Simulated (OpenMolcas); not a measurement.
**CH8BNSi (SMILES BN(C)[SiH3]): a chain of runs**

We compute the energy (HF/ANO-RCC-MB), then the energy (CASSCF(2,2)/ANO-RCC-VDZP), then the energy along one coordinate (CASPT2(2,2)/ANO-RCC-VDZP), then the energy along one coordinate (SC-NEVPT2(2,2)/ANO-RCC-VDZP), then an energy scan (MC-PDFT[tPBE](2,2)/ANO-RCC-VDZP) of CH8BNSi. 

Program for the calculation: OpenMolcas 26.06.

### 1 The structure to begin with

The species is CH8BNSi (12 atoms), meant as a singlet with charge 0. SMILES: `BN(C)[SiH3]`. The shape is that of a PBE0-D4/def2-TZVP optimisation.

Bond lengths: B1–N2 1.396 Å, N2–C3 1.458 Å, N2–Si4 1.751 Å, B1–H5 1.197 Å, B1–H6 1.200 Å, C3–H7 1.090 Å, C3–H8 1.095 Å, C3–H9 1.095 Å, Si4–H10 1.488 Å, Si4–H11 1.479 Å, Si4–H12 1.488 Å. Some angles: B1–N2–C3 121.9°, B1–N2–Si4 122.4°, C3–N2–Si4 115.8°, N2–B1–H5 119.3°, N2–B1–H6 119.3°, N2–C3–H7 109.8°, N2–C3–H8 111.1°, N2–C3–H9 111.1°, N2–Si4–H10 109.3°, N2–Si4–H11 109.3°.

### 2 The energy at HF/ANO-RCC-MB (DKH2) (run 1)

Input file input.xyz:

```xyz
12

B      0.889800     0.833600     1.104200
N      0.070800     0.136300     0.215000
C     -1.362600    -0.009500     0.440600
Si     0.692900    -0.617800    -1.237300
H      2.061000     0.924100     0.872700
H      0.404800     1.328800     2.083400
H     -1.643400     0.494400     1.365400
H     -1.938000     0.428000    -0.381600
H     -1.644100    -1.064500     0.520900
H      0.397600    -2.076100    -1.200500
H      2.150200    -0.383200    -1.324900
H     -0.002200    -0.049200    -2.424100
```

Input file step1.inp:

```
&GATEWAY
COORD=input.xyz
BASIS=ANO-RCC-MB
GROUP=NoSym
&SEWARD
&SCF
PRORBITALS=0
&LOCALISATION
OCCUPIED
FREEZE
PIPEK-MEZEY
&LOCALISATION
FILEORB=$Project.LocOrb
VIRTUAL
PIPEK-MEZEY
```

Run with:

```bash
export MOLCAS_MEM=1860
pymolcas step1.inp > step1.log
```

Output:

```text
--- Start Module: gateway ---
[...]
--- Stop Module: gateway /rc=_RC_ALL_IS_WELL_ ---
[...]
      Basis functions           32
[...]
       Convergence after  10 Iterations
[...]
::    Total SCF energy                               -411.0471848401
[...]
      Total spin, S                                     0.0000000000
[...]
      Total electronic charge=   40.000000
      Total            charge=   -0.000000
[...]
      Dipole Moment (debye):
      Origin of the operator (angstrom)=    0.1862   -0.0919   -0.2006
                   X= -1.1809E+00               Y= -8.5494E-01               Z= -1.0322E+00           Total=  1.7863E+00
      Quadrupole Moment (debye*angstrom):
[...]
--- Start Module: localisation ---
[...]
--- Stop Module: localisation /rc=_RC_ALL_IS_WELL_ ---
--- Start Module: localisation ---
[...]
--- Stop Module: localisation /rc=_RC_ALL_IS_WELL_ ---
[...]
```

Run time: 2.5 s. Hardware: 1 thread of Intel Xeon 6975P-C (Granite Rapids), shared host; peak memory 0.38 GiB.

### 3 A single-point energy at CASSCF(2,2)/ANO-RCC-VDZP (DKH2, RICD fitting) (run 2)

input.xyz is that of step 2.

Input file step2.input:

```
* CH8BNSi CASSCF
>>> EXPORT MOLCAS_PRINT=2

&gateway
  coord=input.xyz
  basis=ANO-RCC-MB
  group=NoSym

&seward

&rasscf
  fileorb=$CurrDir/step1.LocOrb
  alter=2
  1 14 20
  1 21 28
  spin=1
  nactel=2 0 0
  inactive=19
  ras2=2
  orblisting=Nothing
>>> COPY $Project.RunFile RUNFIL1
>>> COPY $Project.RasOrb INPORB

&gateway
  coord=input.xyz
  basis=ANO-RCC-VDZP
  group=NoSym
  ricd

&seward
>>> COPY $Project.RunFile RUNFIL2

&expbas

&rasscf
  fileorb=$Project.ExpOrb
  spin=1
  nactel=2 0 0
  inactive=19
  ras2=2
  orblisting=Nothing
  orbappear=Compact
```

Run with:

```bash
export MOLCAS_MEM=1860
pymolcas step2.input > step2.log
```

Output:

```text
--- Start Module: gateway ---
[...]
--- Stop Module: gateway /rc=_RC_ALL_IS_WELL_ ---
[...]
      Basis functions           32
[...]
      Number of active orbitals                  2
[...]
      Spin quantum number                      0.0
[...]
      Active orbitals                            2
[...]
      Number of CSFs                             3
[...]
      Number of root(s) required                 1
[...]
      Convergence after  8 iterations
[...]
      printout of CI-coefficients larger than  0.05 for root  1
      energy=    -411.061588
      conf/sym  11     Coeff  Weight
             1  20   0.99551 0.99105
             3  02  -0.09462 0.00895
      Natural orbitals and occupation numbers for root  1
      sym 1:   1.982093   0.017907
      ************************************************************************************************************************
      *                                                    Final results                                                     *
[...]
::    RASSCF root number  1 Total energy:   -411.06158832
[...]
      Basis functions          100
[...]
--- Start Module: expbas ---
[...]
--- Stop Module: expbas /rc=_RC_ALL_IS_WELL_ ---
--- Start Module: rasscf ---
[...]
      Convergence after 12 iterations
[...]
      Natural orbitals and occupation numbers for root  1
      sym 1:   1.982606   0.017394
      ************************************************************************************************************************
      *                                                    Final results                                                     *
[...]
::    RASSCF root number  1 Total energy:   -411.35003818
[...]
      Total electronic charge=   40.000000
      Total            charge=   -0.000000
[...]
      Dipole Moment (debye):
      Origin of the operator (angstrom)=    0.1862   -0.0919   -0.2006
                   X= -1.0824E+00               Y= -4.4636E-01               Z= -3.8749E-01           Total=  1.2333E+00
      Quadrupole Moment (debye*angstrom):
[...]
--- Stop Module: rasscf /rc=_RC_ALL_IS_WELL_ ---
[...]
```

Wall time 7.8 s (1 thread of Intel Xeon 6975P-C (Granite Rapids), shared host); peak memory 0.38 GiB.

### 4 The energy along one coordinate at CASPT2(2,2)/ANO-RCC-VDZP (DKH2, RICD fitting, ipea shift 0.25 Eh, pt2 variant SS) (run 3)

Input file step3.inp:

```
>>> COPY $CurrDir/step2.RasOrb $Project.RasOrb
>>> ForEach K in (1, 2, 3, 4, 5, 6, 7, 8, 9)

&gateway
  coord=$CurrDir/point$K.xyz
  basis=ANO-RCC-VDZP
  group=NoSym
  ricd

&seward

&rasscf
  fileorb=$Project.RasOrb
  spin=1
  nactel=2 0 0
  inactive=19
  ras2=2
  orblisting=Nothing
  orbappear=Compact

&caspt2
  imaginary=0.2
  frozen=8
>>> EndDo
```

Run with:

```bash
export MOLCAS_MEM=1860
pymolcas step3.inp > step3.log
```

Output:

```text
[...]
      Basis functions          100
[...]
      Number of active orbitals                  2
[...]
      Spin quantum number                      0.0
[...]
      Active orbitals                            2
[...]
      Number of CSFs                             3
[...]
      Number of root(s) required                 1
[...]
      Convergence after  9 iterations
[...]
      printout of CI-coefficients larger than  0.05 for root  1
      energy=    -411.339125
      conf/sym  11     Coeff  Weight
             1  20   0.99697 0.99396
             3  02  -0.07773 0.00604
      Natural orbitals and occupation numbers for root  1
      sym 1:   1.987915   0.012085
      ************************************************************************************************************************
      *                                                    Final results                                                     *
[...]
::    RASSCF root number  1 Total energy:   -411.33912497
[...]
      E2 (Variational):          -0.5049243665
[...]
::    CASPT2 Root  1     Total energy:   -411.84404933
[...]
      Convergence after  9 iterations
[...]
      Natural orbitals and occupation numbers for root  1
      sym 1:   1.982603   0.017397
      ************************************************************************************************************************
      *                                                    Final results                                                     *
[...]
      Convergence after 10 iterations
[...]
      Natural orbitals and occupation numbers for root  1
      sym 1:   1.849177   0.150823
      ************************************************************************************************************************
      *                                                    Final results                                                     *
[...]
      Convergence after 10 iterations
[...]
      Natural orbitals and occupation numbers for root  1
      sym 1:   1.706429   0.293571
      ************************************************************************************************************************
      *                                                    Final results                                                     *
[...]
      Convergence after  9 iterations
[...]
      Natural orbitals and occupation numbers for root  1
      sym 1:   1.466676   0.533324
      ************************************************************************************************************************
      *                                                    Final results                                                     *
[...]
::    RASSCF root number  1 Total energy:   -411.19748496
[...]
::    CASPT2 Root  1     Total energy:   -411.69074763
[...]
      Convergence after  9 iterations
[...]
      Natural orbitals and occupation numbers for root  1
      sym 1:   1.198520   0.801480
      ************************************************************************************************************************
      *                                                    Final results                                                     *
[...]
::    RASSCF root number  1 Total energy:   -411.18847299
[...]
      Dipole Moment (debye):
      Origin of the operator (angstrom)=    0.7401   -1.0858   -2.0248
                   X= -6.3045E-01               Y= -7.3643E-01               Z= -1.0142E+00           Total=  1.4030E+00
      Quadrupole Moment (debye*angstrom):
[...]
      E2 (Variational):          -0.4907644618
      Total energy:            -411.6792374498
[...]
      Reference weight:           0.84927
[...]
::    CASPT2 Root  1     Total energy:   -411.67923745
[...]
```

It took 52 s on 1 thread of Intel Xeon 6975P-C (Granite Rapids), shared host; peak memory 0.083 GiB.

The scan, from its lowest point:

```
H7–C3 (Å)  energy (kJ/mol)
    0.981             26.8
    1.090              0.0
    1.199             13.8
    1.362             69.9
    1.580            164.1
    1.853            271.7
    2.180            364.0
    2.616            429.3
    3.270            459.6
```

### 5 The energy along one coordinate at SC-NEVPT2(2,2)/ANO-RCC-VDZP (DKH2, RICD fitting, pt2 variant SC-NEVPT2) (run 4)

Input file step4.inp:

```
>>> EXPORT MOLCAS_PRINT=2
>>> COPY $CurrDir/step2.RasOrb $Project.RasOrb
>>> ForEach K in (1, 2, 3, 4, 5, 6, 7, 8, 9)

&GATEWAY
 COORD = $CurrDir/point$K.xyz
 BASIS = ANO-RCC-VDZP
 GROUP = NoSym
 RICD

&SEWARD

&RASSCF
 FILEORB = $Project.RasOrb
 SPIN = 1
 NACTEL = 2 0 0
 INACTIVE = 19
 RAS2 = 2
 ORBLISTING = Nothing
 ORBAPPEAR = Compact

&CASPT2
 SC-NEVPT2
 FROZEN = 8
>>> EndDo
```

Run with:

```bash
export MOLCAS_MEM=1860
pymolcas step4.inp > step4.log
```

Output:

```text
--- Start Module: gateway ---
[...]
--- Stop Module: gateway /rc=_RC_ALL_IS_WELL_ ---
[...]
      Basis functions          100
[...]
      Number of active orbitals                  2
[...]
      Spin quantum number                      0.0
[...]
      Active orbitals                            2
[...]
      Number of CSFs                             3
[...]
      Number of root(s) required                 1
[...]
      Convergence after  9 iterations
[...]
      printout of CI-coefficients larger than  0.05 for root  1
      energy=    -411.339125
      conf/sym  11     Coeff  Weight
             1  20   0.99697 0.99396
             3  02  -0.07773 0.00604
      Natural orbitals and occupation numbers for root  1
      sym 1:   1.987915   0.012085
      ************************************************************************************************************************
      *                                                    Final results                                                     *
[...]
::    RASSCF root number  1 Total energy:   -411.33912497
[...]
      E2 (Variational):          -0.5013981965
[...]
::    SC-NEVPT2 Root  1     Total energy:   -411.84048787
[...]
      Convergence after  9 iterations
[...]
      Natural orbitals and occupation numbers for root  1
      sym 1:   1.982603   0.017397
      ************************************************************************************************************************
      *                                                    Final results                                                     *
[...]
      Convergence after 10 iterations
[...]
      Natural orbitals and occupation numbers for root  1
      sym 1:   1.849177   0.150823
      ************************************************************************************************************************
      *                                                    Final results                                                     *
[...]
      Convergence after 10 iterations
[...]
      Natural orbitals and occupation numbers for root  1
      sym 1:   1.706429   0.293571
      ************************************************************************************************************************
      *                                                    Final results                                                     *
[...]
      Convergence after  9 iterations
[...]
      Natural orbitals and occupation numbers for root  1
      sym 1:   1.466676   0.533324
      ************************************************************************************************************************
      *                                                    Final results                                                     *
[...]
::    RASSCF root number  1 Total energy:   -411.19748496
[...]
::    SC-NEVPT2 Root  1     Total energy:   -411.68740383
[...]
--- Start Module: rasscf ---
[...]
      Convergence after  9 iterations
[...]
      Natural orbitals and occupation numbers for root  1
      sym 1:   1.198520   0.801480
      ************************************************************************************************************************
      *                                                    Final results                                                     *
[...]
::    RASSCF root number  1 Total energy:   -411.18847299
[...]
      Total electronic charge=   40.000000
      Total            charge=   -0.000000
[...]
--- Stop Module: rasscf /rc=_RC_ALL_IS_WELL_ ---
[...]
      E2 (Variational):          -0.4877880080
      Total energy:            -411.6762609959
[...]
      Reference weight:           0.84913
[...]
::    SC-NEVPT2 Root  1     Total energy:   -411.67626100
[...]
```

It took 49 s on 1 thread of Intel Xeon 6975P-C (Granite Rapids), shared host; peak memory 0.083 GiB.

The scan, from its lowest point:

```
H7–C3 (Å)  energy (kJ/mol)
    0.981             27.9
    1.090              0.0
    1.199             12.9
    1.362             67.9
    1.580            161.7
    1.853            270.0
    2.180            363.8
    2.616            429.8
    3.270            459.0
```

### 6 The energy along one coordinate at MC-PDFT[tPBE](2,2)/ANO-RCC-VDZP (DKH2, RICD fitting) (run 5)

Input file step5.input:

```
>>> EXPORT MOLCAS_PRINT=2
>>> COPY $CurrDir/step2.RasOrb $Project.RasOrb
>>> ForEach K in (1, 2, 3, 4, 5, 6, 7, 8, 9)
&GATEWAY
Coord
$CurrDir/point$K.xyz
Basis
ANO-RCC-VDZP
Group
NoSym
RICD
&SEWARD
&RASSCF
FileOrb
$Project.RasOrb
Spin
1
Nactel
2 0 0
Inactive
19
Ras2
2
OrbListing
Nothing
OrbAppear
Compact
&MCPDFT
KSDFT
T:PBE
>>> EndDo
```

Run with:

```bash
export MOLCAS_MEM=1860
pymolcas step5.input > step5.log
```

Output:

```text
--- Start Module: gateway ---
[...]
--- Stop Module: gateway /rc=_RC_ALL_IS_WELL_ ---
[...]
      Basis functions          100
[...]
      Number of active orbitals                  2
[...]
      Spin quantum number                      0.0
[...]
      Active orbitals                            2
[...]
      Number of CSFs                             3
[...]
      Number of root(s) required                 1
[...]
      Convergence after  9 iterations
[...]
      printout of CI-coefficients larger than  0.05 for root  1
      energy=    -411.339125
      conf/sym  11     Coeff  Weight
             1  20   0.99697 0.99396
             3  02  -0.07773 0.00604
      Natural orbitals and occupation numbers for root  1
      sym 1:   1.987915   0.012085
      ************************************************************************************************************************
      *                                                    Final results                                                     *
[...]
::    RASSCF root number  1 Total energy:   -411.33912497
[...]
::    MCPDFT root number  1 Total energy:   -412.37450187
[...]
      Convergence after  9 iterations
[...]
      Natural orbitals and occupation numbers for root  1
      sym 1:   1.982603   0.017397
      ************************************************************************************************************************
      *                                                    Final results                                                     *
[...]
      Convergence after 10 iterations
[...]
      Natural orbitals and occupation numbers for root  1
      sym 1:   1.849177   0.150823
      ************************************************************************************************************************
      *                                                    Final results                                                     *
[...]
      Convergence after 10 iterations
[...]
      Natural orbitals and occupation numbers for root  1
      sym 1:   1.706429   0.293571
      ************************************************************************************************************************
      *                                                    Final results                                                     *
[...]
      Convergence after  9 iterations
[...]
      Natural orbitals and occupation numbers for root  1
      sym 1:   1.466676   0.533324
      ************************************************************************************************************************
      *                                                    Final results                                                     *
[...]
::    RASSCF root number  1 Total energy:   -411.19748496
[...]
::    MCPDFT root number  1 Total energy:   -412.21145930
[...]
      Convergence after  9 iterations
[...]
      Natural orbitals and occupation numbers for root  1
      sym 1:   1.198520   0.801480
      ************************************************************************************************************************
      *                                                    Final results                                                     *
[...]
::    RASSCF root number  1 Total energy:   -411.18847299
[...]
      Total electronic charge=   40.000000
      Total            charge=   -0.000000
[...]
      Dipole Moment (debye):
      Origin of the operator (angstrom)=    0.7401   -1.0858   -2.0248
                   X= -6.3045E-01               Y= -7.3643E-01               Z= -1.0142E+00           Total=  1.4030E+00
      Quadrupole Moment (debye*angstrom):
[...]
::    MCPDFT root number  1 Total energy:   -412.19914729
[...]
```

It took 58 s on 1 thread of Intel Xeon 6975P-C (Granite Rapids), shared host; peak memory 0.083 GiB.

The scan, from its lowest point:

```
H7–C3 (Å)  energy (kJ/mol)
    0.981             26.9
    1.090              0.0
    1.199             13.4
    1.362             69.2
    1.580            164.7
    1.853            277.5
    2.180            379.5
    2.616            454.9
    3.270            487.3
```

### 7 Outcome

| quantity | value |
| --- | --- |
| run 1, HF/ANO-RCC-MB: total energy | -411.04718 Eh |
| run 1, HF/ANO-RCC-MB: dipole moment | 1.79 D |
| run 1, HF/ANO-RCC-MB: HOMO energy | -11.91 eV |
| run 1, HF/ANO-RCC-MB: LUMO energy | 4.32 eV |
| run 1, HF/ANO-RCC-MB: HOMO–LUMO gap | 16.24 eV |
| run 2, CASSCF(2,2)/ANO-RCC-VDZP: total energy | -411.35004 Eh |
| run 2, CASSCF(2,2)/ANO-RCC-VDZP: dipole moment (CASSCF density) | 1.23 D |
| run 3, CASPT2(2,2)/ANO-RCC-VDZP: lowest energy of the scan | -411.85427 Eh |
| run 4, SC-NEVPT2(2,2)/ANO-RCC-VDZP: lowest energy of the scan | -411.85110 Eh |
| run 5, MC-PDFT[tPBE](2,2)/ANO-RCC-VDZP: lowest energy of the scan | -412.38473 Eh |

In words: Mulliken charges (run 1, HF/ANO-RCC-MB) run from -0.56 on N2 to +0.56 on Si4; they depend strongly on the basis. Mulliken charges (run 2, CASSCF(2,2)/ANO-RCC-VDZP) run from -0.50 on N2 to +0.72 on Si4; they depend strongly on the basis.
